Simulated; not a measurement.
# TlBr2: which structure is lowest

2 trial structures of TlBr2 are relaxed, then compared.

Method: DFT PBE, scalar-relativistic, plane waves, PAW.

**1. The system as given**

The structure is orthorhombic, space group Pnnm (No. 58). The conventional cell has a = 6.451 Å, b = 6.647 Å, c = 4.342 Å, α = 90.00°, β = 90.00°, γ = 90.00°. Around Tl (site symmetry 2/m) lie 6 Br at 2.80 to 2.86 Å. Around Br (site symmetry m) lie 3 Tl at 2.80 to 2.86 Å.

Coordinates:

```cif
data_structure
_symmetry_space_group_name_H-M 'Pnnm'
_symmetry_Int_Tables_number 58
_cell_length_a 6.4507
_cell_length_b 6.6472
_cell_length_c 4.3418
_cell_angle_alpha 90.000
_cell_angle_beta 90.000
_cell_angle_gamma 90.000
_cell_volume 186.17
loop_
_atom_site_label
_atom_site_type_symbol
_atom_site_symmetry_multiplicity
_atom_site_Wyckoff_symbol
_atom_site_fract_x
_atom_site_fract_y
_atom_site_fract_z
_atom_site_occupancy
Tl1 Tl 2 a 0.50000 0.50000 0.50000 1
Br1 Br 4 g 0.22500 0.82500 0.50000 1
```

This is candidate A: CaCl2 type (Pnnm, No. 58).

**2. Probe: one point at the start (candidate A)**

input.yaml

```yaml
crystal:
  lattice:
    - [6.4507465437, 0.0, 0.0]
    - [0.0, 6.6471635058, 0.0]
    - [0.0, 0.0, 4.3418486352]
  atoms:
    - { symbol: Tl, position: [0.5, 0.5, 0.5] }
    - { symbol: Tl, position: [0.0, 0.0, 0.0] }
    - { symbol: Br, position: [0.225, 0.825, 0.5] }
    - { symbol: Br, position: [0.725, 0.675, 0.0] }
    - { symbol: Br, position: [0.775, 0.175, 0.5] }
    - { symbol: Br, position: [0.275, 0.325, 0.0] }
basis:
  ecutwfc: 420
kpoints:
  mp_grid: { grid: [4, 4, 4] }
hamiltonian:
  xc: pbe
scf:
  occupations: { method: gaussian, width: 0.1 }
  lower_state_search: "off"
output:
  forces: true
  stress: true
  eigenvalues: true
```

The run is started by

```sh
dft run input.yaml --threads 1 --pin off --max-ram 2560MiB --backend cpu --events-out ev --progress --plain --runs-dir out
```

What it wrote, cut to the lines that bear on the results:

```text
[...]
SCF converged after 7 iterations
Free energy (F): -34023.628567 eV
[...]
E sigma→0 (E₀):  -34023.616389 eV
Entropy (-TS):   -0.024356 eV (-4.059 meV/atom)
Fermi energy:    5.080160 eV
[...]
--- Forces (eV/Å), atoms counted from 1 ---
  atom   1  Tl     0.00000000     0.00000000     0.00000000
  atom   2  Tl     0.00000000     0.00000000     0.00000000
  atom   3  Br     0.20864429    -0.05659714    -0.00000000
  atom   4  Br     0.20864429     0.05659714     0.00000000
  atom   5  Br    -0.20864429     0.05659714     0.00000000
  atom   6  Br    -0.20864429    -0.05659714    -0.00000000
[...]
--- Stress (GPa, compression-positive) ---
        6.439489      -0.000000      -0.000000
       -0.000000       6.591127       0.000000
       -0.000000       0.000000       6.935188
  P = ⅓ Tr σ = 6.6553 GPa (66.553 kbar)
--- Band table (eV; the first three rows and the last of 27) ---
[...]
```

Wall time 5.7 s (1 thread of Intel Xeon 6975P-C (Granite Rapids), shared host); peak memory 0.5 GiB.

The probe gives pressure 6.7 GPa, largest force 0.22 eV/Å, gap on this mesh none (metal). With stress or forces this large, a rough relaxation on a coarse mesh goes ahead of the careful one.

**3. Rough relaxation on the coarse mesh (candidate A)**

Edit input.yaml of step 2 so:

```diff
@@ -25 +25,6 @@
   eigenvalues: true
+relax:
+  adjacent_minimum: "off"
+  f_tol: 0.04
+  max_steps: 70
+  cell: { stress_tol: 0.4 }
```

The run is started by

```sh
dft run input.yaml --threads 1 --pin off --max-ram 2560MiB --backend cpu --events-out ev --progress --plain --runs-dir out
```

What it wrote:

```text
Warning: RAYON_NUM_THREADS=1 ignored (pool sized by the plan → 1); use --threads N
Engine: dft, x86_64-unknown-linux-gnu
Pseudopotentials: kind: paw
Pseudopotential: Tl, paw, valence charge 13, recommended cutoff 420 eV (normal), Tl.paw
Pseudopotential: Br, paw, valence charge 7, recommended cutoff 420 eV (normal), Br.paw
Functional definition: PBE
  parameter kappa = 0.804
  parameter beta = 0.06672455060314922
  exchange = pbe_x(kappa = kappa, mu = beta*pi^2/3)
  correlation = pbe_c(beta = beta)
Crystal: 6 atoms, lattice volume = 186.175 Å³
Basis set: ecut = 420 eV, 3625 PW (Γ), exchange–correlation on 90×90×60 points (8 copies of the dense FFT grid, shifted against one another)
Bands: 33, of which v1, the nominal top of the filled ones, is band 27 counted from 1 (26 counted from 0)
Symmetry: 8 space group operations
Space group: Pnnm (ITA 58), of the structure as read, at distance tolerance 5.7e-5 Å
k-points: 27 of 64
Non-local potential: Tl, projectors of the file, l = 0: 2, l = 1: 2, l = 2: 2, l = 3: 1
Non-local potential: Br, projectors of the file, l = 0: 2, l = 1: 2, l = 2: 2
PAW form: soft (Blöchl's): semilocal exchange-correlation on the pseudo side does not see the compensation charge
PAW one-centre angular grid: Tl, 590 points (default); XC on 64 Gauss nodes
PAW one-centre angular grid: Br, 110 points (default); XC on 64 Gauss nodes
Initial density: superposition of atomic densities (neutral atoms: chi_scale 0, normalization atom), corrected by the library's trained network
Initial wavefunctions: pseudopotential atomic-orbital guess
Functional: x = pbe(κ = 0.804, μ = 0.2195149727645171), c = pbe(β = 0.06672455060314922)
SCF iter   1: F=—  HF=-34023.625256 eV  |F-HF|=—  |Δ(HF+E_count)|=         —  Δρ=1.65e-3  dr2=4.88e-3  ethr=1.77e-3  ⟨swp⟩=6.3  Hψ=4012  notcnv=0  defer=2
preconditioner: auto → LDOS  [metal: Δε(μ)=0.012 eV  Ē_g=12.056 eV  σ=0.100 eV  W_gap=0.07  n_scr=38 (ndim 8)  ℏωp=20.0 eV  f_vac=0.057  D(μ)=4.87/eV (n_scr^D=38)  β→1.0]
SCF iter   2: F=—  HF=-34023.629412 eV  |F-HF|=—  |Δ(HF+E_count)|=   4.16e-3  Δρ=8.53e-4  dr2=1.94e-3  ethr=9.03e-6  ⟨swp⟩=2.9  Hψ=2191  notcnv=0  defer=8
SCF iter   3: F=—  HF=-34023.628701 eV  |F-HF|=—  |Δ(HF+E_count)|=   7.11e-4  Δρ=4.30e-4  dr2=3.76e-4  ethr=3.59e-6  ⟨swp⟩=2.3  Hψ=1587  notcnv=0  defer=8
SCF iter   4: F=—  HF=-34023.628626 eV  |F-HF|=—  |Δ(HF+E_count)|=   7.54e-5  Δρ=1.59e-4  dr2=9.99e-5  ethr=6.97e-7  ⟨swp⟩=2.0  Hψ=1224  notcnv=0  defer=8
SCF iter   5: F=—  HF=-34023.628568 eV  |F-HF|=—  |Δ(HF+E_count)|=   5.81e-5  Δρ=3.93e-5  dr2=3.89e-6  ethr=1.85e-7  ⟨swp⟩=2.9  Hψ=1559  notcnv=0  defer=8
SCF iter   6: F=-34023.628567 eV  HF=-34023.628567 eV  |F-HF|=2.60e-8  |Δ(HF+E_count)|=   6.77e-7  Δρ=7.89e-6  dr2=8.86e-8  ethr=1.85e-10  ⟨swp⟩=9.3  Hψ=5458  notcnv=0
SCF 1 converged in 6 iterations: F = -34023.628567 eV  dr2 = 8.86e-8
relax step   1: F+E_penalty+E_count = -34023.62856684 eV  Δ(F+E_penalty+E_count) = +0.000e0 eV  max|allowed force component| = 2.087e-1 eV/Å  Δτ_max = 0.0000 Å  P = +6.655 GPa  Ω = 186.175 Å³  (6 SCF iters, dr2 threshold 1.00e-7 eV, accepted)
Crystal: 6 atoms, lattice volume = 213.430 Å³
Basis set: ecut = 420 eV, 4175 PW (Γ), exchange–correlation on 90×90×60 points (8 copies of the dense FFT grid, shifted against one another)
Initial density: handed on by an earlier stage of this run
Initial wavefunctions: those handed on with the density
iter 1 solved again at ethr=1.23e-4 eV; its pass at ethr=3.10e-3 eV (dr2=6.63e-2 eV) is discarded
SCF iter   1: F=—  HF=-34024.254196 eV  |F-HF|=—  |Δ(HF+E_count)|=         —  Δρ=3.33e-3  dr2=6.44e-2  ethr=1.23e-4  ⟨swp⟩=2.1  Hψ=5353  notcnv=0
preconditioner: auto → LDOS  [metal: Δε(μ)=0.099 eV  Ē_g=11.513 eV  σ=0.100 eV  W_gap=0.43  n_scr=38 (ndim 8)  ℏωp=18.7 eV  f_vac=0.117  D(μ)=5.69/eV (n_scr^D=38)  β→1.0]
SCF iter   2: F=—  HF=-34024.234745 eV  |F-HF|=—  |Δ(HF+E_count)|=   1.95e-2  Δρ=2.80e-3  dr2=1.65e-2  ethr=1.19e-4  ⟨swp⟩=2.0  Hψ=1634  notcnv=0
SCF iter   3: F=—  HF=-34024.233666 eV  |F-HF|=—  |Δ(HF+E_count)|=   1.08e-3  Δρ=1.28e-3  dr2=8.86e-3  ethr=3.06e-5  ⟨swp⟩=2.0  Hψ=1163  notcnv=0
SCF iter   4: F=—  HF=-34024.230777 eV  |F-HF|=—  |Δ(HF+E_count)|=   2.89e-3  Δρ=9.34e-4  dr2=1.85e-3  ethr=1.64e-5  ⟨swp⟩=2.0  Hψ=1440  notcnv=0
SCF iter   5: F=—  HF=-34024.230165 eV  |F-HF|=—  |Δ(HF+E_count)|=   6.12e-4  Δρ=1.75e-4  dr2=7.82e-5  ethr=3.43e-6  ⟨swp⟩=2.7  Hψ=1491  notcnv=0
SCF iter   6: F=—  HF=-34024.230192 eV  |F-HF|=—  |Δ(HF+E_count)|=   2.71e-5  Δρ=2.71e-5  dr2=2.57e-6  ethr=1.45e-7  ⟨swp⟩=2.3  Hψ=1387  notcnv=0
SCF iter   7: F=-34024.230192 eV  HF=-34024.230192 eV  |F-HF|=9.75e-8  |Δ(HF+E_count)|=   4.15e-7  Δρ=7.93e-6  dr2=1.85e-7  ethr=1.11e-9  ⟨swp⟩=8.0  Hψ=4692  notcnv=0
SCF 2 converged in 7 iterations: F = -34024.230192 eV  dr2 = 1.85e-7
relax step   2: F+E_penalty+E_count = -34024.23019161 eV  Δ(F+E_penalty+E_count) = -6.016e-1 eV  max|allowed force component| = 3.150e-2 eV/Å  Δτ_max = 0.0298 Å  P = +1.093 GPa  Ω = 213.430 Å³  energy of the carried Pulay correction = -3.953e-3 eV  (7 SCF iters, dr2 threshold 6.00e-7 eV, accepted)
Crystal: 6 atoms, lattice volume = 220.215 Å³
Basis set: ecut = 420 eV, 4303 PW (Γ), exchange–correlation on 90×90×60 points (8 copies of the dense FFT grid, shifted against one another)
iter 1 solved again at ethr=7.77e-6 eV; its pass at ethr=3.10e-3 eV (dr2=4.20e-3 eV) is discarded
SCF iter   1: F=—  HF=-34024.262925 eV  |F-HF|=—  |Δ(HF+E_count)|=         —  Δρ=1.09e-3  dr2=4.21e-3  ethr=7.77e-6  ⟨swp⟩=2.0  Hψ=5124  notcnv=0
preconditioner: auto → LDOS  [metal: Δε(μ)=0.084 eV  Ē_g=11.445 eV  σ=0.100 eV  W_gap=0.39  n_scr=38 (ndim 8)  ℏωp=18.4 eV  f_vac=0.115  D(μ)=5.83/eV (n_scr^D=38)  β→1.0]
SCF iter   2: F=—  HF=-34024.261789 eV  |F-HF|=—  |Δ(HF+E_count)|=   1.14e-3  Δρ=7.14e-4  dr2=1.28e-3  ethr=7.77e-6  ⟨swp⟩=2.0  Hψ=1622  notcnv=0
SCF iter   3: F=—  HF=-34024.261521 eV  |F-HF|=—  |Δ(HF+E_count)|=   2.68e-4  Δρ=3.07e-4  dr2=4.60e-4  ethr=2.36e-6  ⟨swp⟩=2.7  Hψ=1693  notcnv=0
SCF iter   4: F=—  HF=-34024.261454 eV  |F-HF|=—  |Δ(HF+E_count)|=   6.74e-5  Δρ=1.62e-4  dr2=9.86e-5  ethr=8.52e-7  ⟨swp⟩=2.5  Hψ=1361  notcnv=0
SCF iter   5: F=—  HF=-34024.261419 eV  |F-HF|=—  |Δ(HF+E_count)|=   3.45e-5  Δρ=2.82e-5  dr2=2.00e-6  ethr=1.83e-7  ⟨swp⟩=2.3  Hψ=1370  notcnv=0
SCF iter   6: F=-34024.261419 eV  HF=-34024.261419 eV  |F-HF|=5.27e-8  |Δ(HF+E_count)|=   2.79e-7  Δρ=4.98e-6  dr2=8.06e-8  ethr=1.11e-9  ⟨swp⟩=7.4  Hψ=4438  notcnv=0
SCF 3 converged in 6 iterations: F = -34024.261419 eV  dr2 = 8.06e-8
relax step   3: F+E_penalty+E_count = -34024.26141888 eV  Δ(F+E_penalty+E_count) = -3.123e-2 eV  max|allowed force component| = 3.747e-2 eV/Å  Δτ_max = 0.0248 Å  P = +0.338 GPa  Ω = 220.215 Å³  energy of the carried Pulay correction = -4.855e-3 eV  (6 SCF iters, dr2 threshold 6.00e-7 eV, accepted)
Crystal: 6 atoms, lattice volume = 224.762 Å³
Basis set: ecut = 420 eV, 4415 PW (Γ), exchange–correlation on 90×90×60 points (8 copies of the dense FFT grid, shifted against one another)
iter 1 solved again at ethr=3.53e-5 eV; its pass at ethr=3.10e-3 eV (dr2=1.90e-2 eV) is discarded
SCF iter   1: F=—  HF=-34024.278897 eV  |F-HF|=—  |Δ(HF+E_count)|=         —  Δρ=3.04e-3  dr2=1.82e-2  ethr=3.53e-5  ⟨swp⟩=1.9  Hψ=4694  notcnv=0
preconditioner: auto → LDOS  [metal: Δε(μ)=0.012 eV  Ē_g=11.368 eV  σ=0.100 eV  W_gap=0.07  n_scr=38 (ndim 8)  ℏωp=18.2 eV  f_vac=0.127  D(μ)=5.87/eV (n_scr^D=38)  β→1.0]
SCF iter   2: F=—  HF=-34024.274848 eV  |F-HF|=—  |Δ(HF+E_count)|=   4.05e-3  Δρ=1.52e-3  dr2=7.06e-3  ethr=3.38e-5  ⟨swp⟩=2.0  Hψ=1628  notcnv=0
SCF iter   3: F=—  HF=-34024.271981 eV  |F-HF|=—  |Δ(HF+E_count)|=   2.87e-3  Δρ=2.08e-4  dr2=1.41e-4  ethr=1.31e-5  ⟨swp⟩=2.0  Hψ=1618  notcnv=0
SCF iter   4: F=—  HF=-34024.272053 eV  |F-HF|=—  |Δ(HF+E_count)|=   7.22e-5  Δρ=1.03e-4  dr2=4.32e-5  ethr=2.62e-7  ⟨swp⟩=2.6  Hψ=1592  notcnv=0
SCF iter   5: F=—  HF=-34024.272040 eV  |F-HF|=—  |Δ(HF+E_count)|=   1.23e-5  Δρ=3.44e-5  dr2=4.86e-6  ethr=8.00e-8  ⟨swp⟩=2.3  Hψ=1207  notcnv=0
SCF iter   6: F=-34024.272039 eV  HF=-34024.272039 eV  |F-HF|=1.07e-7  |Δ(HF+E_count)|=   1.42e-6  Δρ=1.31e-5  dr2=3.08e-7  ethr=8.42e-10  ⟨swp⟩=4.9  Hψ=4612  notcnv=0
SCF 4 converged in 6 iterations: F = -34024.272039 eV  dr2 = 3.08e-7
relax step   4: F+E_penalty+E_count = -34024.27203891 eV  Δ(F+E_penalty+E_count) = -1.062e-2 eV  max|allowed force component| = 1.339e-2 eV/Å  Δτ_max = 0.0929 Å  P = +0.018 GPa  Ω = 224.762 Å³  energy of the carried Pulay correction = -5.443e-3 eV  (6 SCF iters, dr2 threshold 4.55e-7 eV, accepted)
Crystal: 6 atoms, lattice volume = 226.318 Å³
Basis set: ecut = 420 eV, 4435 PW (Γ), exchange–correlation on 90×90×60 points (8 copies of the dense FFT grid, shifted against one another)
iter 1 solved again at ethr=1.82e-5 eV; its pass at ethr=3.10e-3 eV (dr2=9.80e-3 eV) is discarded
SCF iter   1: F=—  HF=-34024.277196 eV  |F-HF|=—  |Δ(HF+E_count)|=         —  Δρ=2.22e-3  dr2=9.52e-3  ethr=1.82e-5  ⟨swp⟩=1.6  Hψ=4429  notcnv=0
preconditioner: auto → LDOS  [metal: Δε(μ)=0.025 eV  Ē_g=11.357 eV  σ=0.100 eV  W_gap=0.14  n_scr=38 (ndim 8)  ℏωp=18.1 eV  f_vac=0.129  D(μ)=5.84/eV (n_scr^D=38)  β→1.0]
SCF iter   2: F=—  HF=-34024.275148 eV  |F-HF|=—  |Δ(HF+E_count)|=   2.05e-3  Δρ=1.11e-3  dr2=3.88e-3  ethr=1.76e-5  ⟨swp⟩=2.0  Hψ=1628  notcnv=0
SCF iter   3: F=—  HF=-34024.273529 eV  |F-HF|=—  |Δ(HF+E_count)|=   1.62e-3  Δρ=1.11e-4  dr2=2.40e-5  ethr=7.18e-6  ⟨swp⟩=2.0  Hψ=1615  notcnv=0
SCF iter   4: F=—  HF=-34024.273629 eV  |F-HF|=—  |Δ(HF+E_count)|=   1.00e-4  Δρ=3.04e-5  dr2=3.40e-6  ethr=4.44e-8  ⟨swp⟩=2.0  Hψ=1350  notcnv=0
SCF iter   5: F=—  HF=-34024.273628 eV  |F-HF|=—  |Δ(HF+E_count)|=   1.13e-6  Δρ=1.34e-5  dr2=7.16e-7  ethr=6.30e-9  ⟨swp⟩=2.6  Hψ=1370  notcnv=0
SCF iter   6: F=—  HF=-34024.273628 eV  |F-HF|=—  |Δ(HF+E_count)|=   2.38e-7  Δρ=3.96e-6  dr2=5.32e-8  ethr=1.33e-9  ⟨swp⟩=2.5  Hψ=1436  notcnv=0
SCF iter   7: F=-34024.273628 eV  HF=-34024.273628 eV  |F-HF|=2.55e-10  |Δ(HF+E_count)|=   7.31e-9  Δρ=5.96e-7  dr2=1.08e-9  ethr=7.11e-12  ⟨swp⟩=4.0  Hψ=4228  notcnv=0
SCF 5 converged in 7 iterations: F = -34024.273628 eV  dr2 = 1.08e-9
relax step   5: F+E_penalty+E_count = -34024.27362805 eV  Δ(F+E_penalty+E_count) = -1.589e-3 eV  max|allowed force component| = 3.621e-3 eV/Å  Δτ_max = 0.0690 Å  P = -0.068 GPa  Ω = 226.318 Å³  energy of the carried Pulay correction = -5.642e-3 eV  (7 SCF iters, accepted)
Basis set: ecut = 420 eV, 4435 PW (Γ), exchange–correlation on 96×96×64 points (8 copies of the dense FFT grid, shifted against one another)
Initial wavefunctions: pseudopotential atomic-orbital guess (no wavefunctions were taken with the density)
iter 1 solved again at ethr=7.41e-8 eV; its pass at ethr=3.10e-3 eV (dr2=4.00e-5 eV) is discarded
SCF iter   1: F=—  HF=-34024.277664 eV  |F-HF|=—  |Δ(HF+E_count)|=         —  Δρ=1.45e-4  dr2=7.53e-6  ethr=7.41e-8  ⟨swp⟩=4.1  Hψ=7240  notcnv=0
preconditioner: auto → LDOS  [metal: Δε(μ)=0.025 eV  Ē_g=11.360 eV  σ=0.100 eV  W_gap=0.14  n_scr=38 (ndim 8)  ℏωp=18.1 eV  f_vac=0.131  D(μ)=5.84/eV (n_scr^D=38)  β→1.0]
SCF iter   2: F=—  HF=-34024.277789 eV  |F-HF|=—  |Δ(HF+E_count)|=   1.25e-4  Δρ=4.23e-5  dr2=4.01e-6  ethr=1.39e-8  ⟨swp⟩=2.0  Hψ=1626  notcnv=0
SCF iter   3: F=—  HF=-34024.277930 eV  |F-HF|=—  |Δ(HF+E_count)|=   1.41e-4  Δρ=1.11e-5  dr2=1.50e-7  ethr=7.42e-9  ⟨swp⟩=2.0  Hψ=1391  notcnv=0
SCF iter   4: F=—  HF=-34024.277931 eV  |F-HF|=—  |Δ(HF+E_count)|=   4.45e-7  Δρ=3.78e-6  dr2=6.16e-8  ethr=2.78e-10  ⟨swp⟩=3.0  Hψ=1714  notcnv=0
SCF iter   5: F=-34024.277931 eV  HF=-34024.277931 eV  |F-HF|=2.65e-9  |Δ(HF+E_count)|=   1.79e-8  Δρ=9.79e-7  dr2=3.38e-9  ethr=7.11e-12  ⟨swp⟩=4.6  Hψ=4213  notcnv=0
SCF 6 converged in 5 iterations: F = -34024.277931 eV  dr2 = 3.38e-9
relax step   6: F+E_penalty+E_count = -34024.27793069 eV  Δ(F+E_penalty+E_count) = -4.303e-3 eV  max|allowed force component| = 3.502e-3 eV/Å  Δτ_max = 0.0000 Å  P = -0.067 GPa  Ω = 226.318 Å³  stress off target by 1.28e-1 GPa  SCF on the basis re-selected at this cell (its energy is not comparable with the rows above)  (5 SCF iters)
basis re-selected at this cell: Δ(F+E_penalty+E_count) = -4.303e-3 eV, ΔP = +0.001 GPa vs the last step (what re-selecting the basis moved, of the pressure what is left beyond the Pulay correction that the steps carried, after the strain that the cell walked since its last selection, with what the two solves' SCF thresholds leave and, on support functions, any second-order correction that the steps lacked; it is no measure of the basis error at this ecutwfc). The dense FFT grid was sized anew with the basis: this SCF ran on 48×48×32 points, the steps before it on 45×45×30, so part of this shift can come from that change (see relax.cell in the input reference). This SCF's stress stands 1.28e-1 GPa from its target on what of the cell is left free (relax.cell.stress_tol is 4.00e-1 GPa) and its largest allowed force component is 3.50e-3 eV/Å (relax.f_tol is 4.00e-2 eV/Å): within both
SCF converged after 5 iterations
Free energy (F): -34024.277931 eV
Harris-Foulkes:  -34024.277931 eV  (|F-HF|=2.65e-9)
Internal energy: -34024.248721 eV  (E = F + TS)
E sigma→0 (E₀):  -34024.263326 eV
Entropy (-TS):   -0.029210 eV (-4.868 meV/atom)
Fermi energy:    2.533141 eV
--- Per-component energies (eV) ---
  E_band       = -241.495816
  E_kinetic    = 1197.453504
  E_local      = -3674.199096  (includes V_loc(G=0)·N_el)
  E_nonlocal   = 917.277216
  E_hartree    = 1303.486427
  E_xc         = -1512.659457
  E_vxc        = -689.677363  (∫ρ·V_xc dr)
  E_paw        = -29320.005453  (= ΣΔE_a)
  E_vpaw       = -599.320616  (= ΣTr[D̂ρ^β])
  E_aug_tail   = 0.000068  (compensation charges beyond the density's cutoff)
  E_ewald      = -2935.601930
  E_smearing   = -0.029210  (= −TS)
  E_closure    = -0.000000  (closes the sum)
  Σ components = -34024.277931   (vs F -34024.277931, Δ=0.00e0)
--- Forces (eV/Å), atoms counted from 1 ---
  atom   1  Tl     0.00000000     0.00000000     0.00000000
  atom   2  Tl     0.00000000     0.00000000     0.00000000
  atom   3  Br     0.00026509    -0.00350193     0.00000000
  atom   4  Br     0.00026509     0.00350193     0.00000000
  atom   5  Br    -0.00026509     0.00350193    -0.00000000
  atom   6  Br    -0.00026509    -0.00350193    -0.00000000
  max |Σ_I F_I| component: 6.94e-18 eV/Å
--- Stress (GPa, compression-positive) ---
       -0.031654      -0.000000      -0.000000
       -0.000000      -0.128024      -0.000000
       -0.000000      -0.000000      -0.040396
  P = ⅓ Tr σ = -0.0667 GPa (-0.667 kbar)
--- Band table (eV; the first three rows and the last of 27) ---
  k-point 0: bands = ["-11.6572", "-11.3802", "-11.3131", "-11.3025", "-7.9436", "-7.8844", "-7.8844", "-7.8318", "-7.8049", "-7.8018", "-7.7860", "-7.7835", "-7.7827", "-7.6268", "-3.5168", "-1.1316", "-0.1868", "-0.1404", "-0.0185", "0.3941", "0.8359", "0.9429", "1.0624", "1.0848", "1.3348", "1.3790", "1.6423", "3.2630", "6.0732", "6.1234", "7.0289", "8.2181", "8.6396"]
  k-point 1: bands = ["-11.5682", "-11.3679", "-11.3309", "-11.3235", "-7.9160", "-7.8115", "-7.8093", "-7.8078", "-7.7974", "-7.7953", "-7.7885", "-7.7869", "-7.7863", "-7.6926", "-3.4148", "-1.9504", "-0.2033", "0.0105", "0.0228", "0.3783", "0.4649", "0.4869", "0.5668", "1.2677", "1.3125", "1.4487", "1.8503", "3.3127", "6.9270", "7.1408", "7.2190", "8.6341", "8.6908"]
  k-point 2: bands = ["-11.4158", "-11.4158", "-11.3462", "-11.3462", "-7.8341", "-7.8341", "-7.8020", "-7.8020", "-7.7897", "-7.7897", "-7.7799", "-7.7799", "-7.7203", "-7.7203", "-2.9524", "-2.9524", "-0.0896", "-0.0896", "-0.0782", "-0.0782", "0.3953", "0.3953", "0.9994", "0.9994", "1.1039", "1.1039", "2.6924", "2.6924", "7.9759", "7.9759", "8.1473", "8.1473", "8.6379"]
  k-point 26: bands = ["-11.4052", "-11.4052", "-11.3554", "-11.3554", "-7.8294", "-7.8294", "-7.8023", "-7.8023", "-7.7891", "-7.7891", "-7.7804", "-7.7804", "-7.7207", "-7.7207", "-3.0740", "-3.0740", "-0.3626", "-0.3626", "0.3997", "0.3997", "0.4178", "0.4178", "1.2483", "1.2483", "1.2595", "1.2595", "2.2205", "2.2205", "7.6981", "7.6981", "8.2250", "8.2250", "8.3817"]
--- Relaxed structure (5 steps of the walk, 5 accepted, 1 SCFs on fresh bases) ---
  F+E_penalty+E_count = -34024.27793069 eV   max|allowed force component| = 3.502e-3 eV/Å   (the final SCF, on the basis selected at the relaxed cell)
  cell:  # Å, volume = 226.3176 Å³
    - [6.925650047469583, -1.4679513427857054e-32, -4.8485429193319094e-17]
    - [-1.4243696463623267e-32, 7.088399213760794, 6.838114159748642e-33]
    - [-3.263442349563332e-17, 4.4665753453996276e-33, 4.610091556100586]
  atoms:
    - { symbol: Tl, position: [0.5, 0.5, 0.5] }
    - { symbol: Tl, position: [8.963941688635409e-20, -1.3048599409832246e-19, 4.4400689598423787e-35] }
    - { symbol: Br, position: [0.20545305460634586, 0.8075568151364794, 0.5] }
    - { symbol: Br, position: [0.705453054606346, 0.6924431848635207, 1.6121091136086086e-18] }
    - { symbol: Br, position: [0.794546945393654, 0.19244318486352055, 0.5] }
    - { symbol: Br, position: [0.2945469453936542, 0.30755681513647953, -1.6121091136086075e-18] }
```

Wall time 32 s (1 thread of Intel Xeon 6975P-C (Granite Rapids), shared host); peak memory 0.56 GiB.

The steps of the relaxation:

| step | energy from step 1 (eV/cell) | largest force component (eV/Å) | pressure (GPa) | volume (Å³) |
| --- | --- | --- | --- | --- |
| 1 | 0.0000 | 0.2087 | 6.66 | 186.17 |
| 2 | -0.6016 | 0.0315 | 1.09 | 213.43 |
| 3 | -0.6329 | 0.0375 | 0.34 | 220.21 |
| 4 | -0.6435 | 0.0134 | 0.02 | 224.76 |
| 5 | -0.6451 | 0.0036 | -0.07 | 226.32 |
| 6 | -0.6494 | 0.0035 | -0.07 | 226.32 |

Step 1 is the start. Step 6 repeats the geometry before it on a plane-wave basis chosen anew for that cell, so its energy need not be comparable with the rows above.

|  | before | after | change |
| --- | --- | --- | --- |
| a (Å) | 6.451 | 6.926 | +7.4 % |
| b (Å) | 6.647 | 7.088 | +6.6 % |
| c (Å) | 4.342 | 4.610 | +6.2 % |
| volume (Å³/atom) | 31.03 | 37.72 | +21.6 % |
| shortest distance (Å) | 2.795 | 2.986 | +6.8 % |
| space group (0.01 Å) | Pnnm | Pnnm | same |

Forces and stress were held to the start's 8 operations: a distortion of lower symmetry was not tested.

(Continued in part 2 of 4.)
